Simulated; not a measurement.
A first try at an atomisation energy of AlH3OSi, SMILES [O]1[AlH][SiH2]1, using the program, Python API.

Script `tae_alh3osi.py`:
```python
# -*- coding: utf-8 -*-
from collections import Counter
from dataclasses import dataclass

import dft as az


@dataclass(frozen=True)
class Settings:
    cutoff_ev: str = "6-31G*"
    xc: str = "hf"


settings = Settings()


def energy_of(molecule, charge=0, unpaired=0):
    calc = molecule.calculation().basis(settings.cutoff_ev).functional(settings.xc)
    if charge:
        calc = calc.charge(charge)
    if unpaired:
        calc = calc.spin("collinear", total=unpaired)
    report = calc.run(threads=1, pin="off").report
    if report["published_state_doubts"]:
        print("  doubts:", report["published_state_doubts"])
    return report["free_energy_ev"]


def main():
    geometry_ang = [
        ("O", [-1.0876, -0.6505, -0.3403]),
        ("Al", [0.5198, -1.3319, -0.0262]),
        ("Si", [-0.2689, 0.8593, -0.1644]),
        ("H", [1.6837, -2.0727, 0.8666]),
        ("H", [-0.1241, 1.5655, -1.4485]),
        ("H", [-0.6807, 1.5663, 1.0667]),
    ]
    alh3osi = az.Crystal.molecule()
    for symbol, xyz in geometry_ang:
        alh3osi = alh3osi.atom(symbol, xyz)

    unpaired = {"O": 2, "Al": 1, "Si": 2, "H": 1}
    counts = Counter(site.symbol for site in alh3osi.cartesian_sites)
    atom_energy = {s: energy_of(az.Crystal.molecule().atom(s, (0, 0, 0)), 0, unpaired[s]) for s in counts}
    whole = energy_of(alh3osi, 0, 0)
    for s, e in atom_energy.items():
        print(f"{s:2s} x{counts[s]}  {e:14.5f} eV")
    print(f"AlH3OSi: {whole:.5f} eV")
    split = sum(counts[s] * e for s, e in atom_energy.items()) - whole
    print(f"atomisation energy (no zero-point term): {96.485332 * split:.1f} kJ/mol, {split / sum(counts.values()):.3f} eV an atom")


if __name__ == "__main__":
    main()
```

```console
$ python tae_alh3osi.py
Traceback (most recent call last):
  File "tae_alh3osi.py", line 54, in <module>
    main()
    ~~~~^^
  File "tae_alh3osi.py", line 44, in main
    atom_energy = {s: energy_of(az.Crystal.molecule().atom(s, (0, 0, 0)), 0, unpaired[s]) for s in counts}
                      ~~~~~~~~~^^^^^^^^^^^^^^^^^^^^^^^^^^^^^^^^^^^^^^^^^^^^^^^^^^^^^^^^^^
  File "tae_alh3osi.py", line 18, in energy_of
    calc = molecule.calculation().basis(settings.cutoff_ev).functional(settings.xc)
           ~~~~~~~~~~~~~~~~~~~~~~~~~~~~^^^^^^^^^^^^^^^^^^^^
  ...
dft.errors.InputError: .basis: cutoff (an energy: a number in eV, or e.g. 30 * az.Ry) is a number, got '6-31G*'
$ echo $?
1
```
(Library frames cut from the traceback.)

Why does it end like this?

The fault: the basis name must go under gaussian=. Mended:

```diff
--- before
+++ after
@@ -9,3 +9,3 @@
 class Settings:
-    cutoff_ev: str = "6-31G*"
+    basis: str = "6-31G*"
     xc: str = "hf"
@@ -17,3 +17,3 @@
 def energy_of(molecule, charge=0, unpaired=0):
-    calc = molecule.calculation().basis(settings.cutoff_ev).functional(settings.xc)
+    calc = molecule.calculation().basis(gaussian=settings.basis).functional(settings.xc)
     if charge:
```

After the fix:

```console
$ python tae_alh3osi.py
O  x1     -2034.97450 eV
Al x1     -6581.26357 eV
Si x1     -7859.51328 eV
H  x3       -13.55761 eV
AlH3OSi: -16528.13628 eV
atomisation energy (no zero-point term): 1130.0 kJ/mol, 1.952 eV an atom
```

Caveats:
- Total energies depend on the basis set; only differences at equal settings carry meaning.
- The geometry is a force-field or estimated start, not a minimum of this method, and the basis set is short of its limit. All parts are taken at fixed geometry, without zero-point energy.
- Hartree-Fock leaves correlation out, so bond, atomisation and ionisation energies come out well too low.
- Wall time of the script: 1.1 s on 1 thread of Arm Neoverse V1, with other jobs on the host, peak memory 0.15 GiB.

(A comment or docstring line of the script was reworded after the run, the code is as it ran; lines on the test bed's own set-up are left out of the output.)
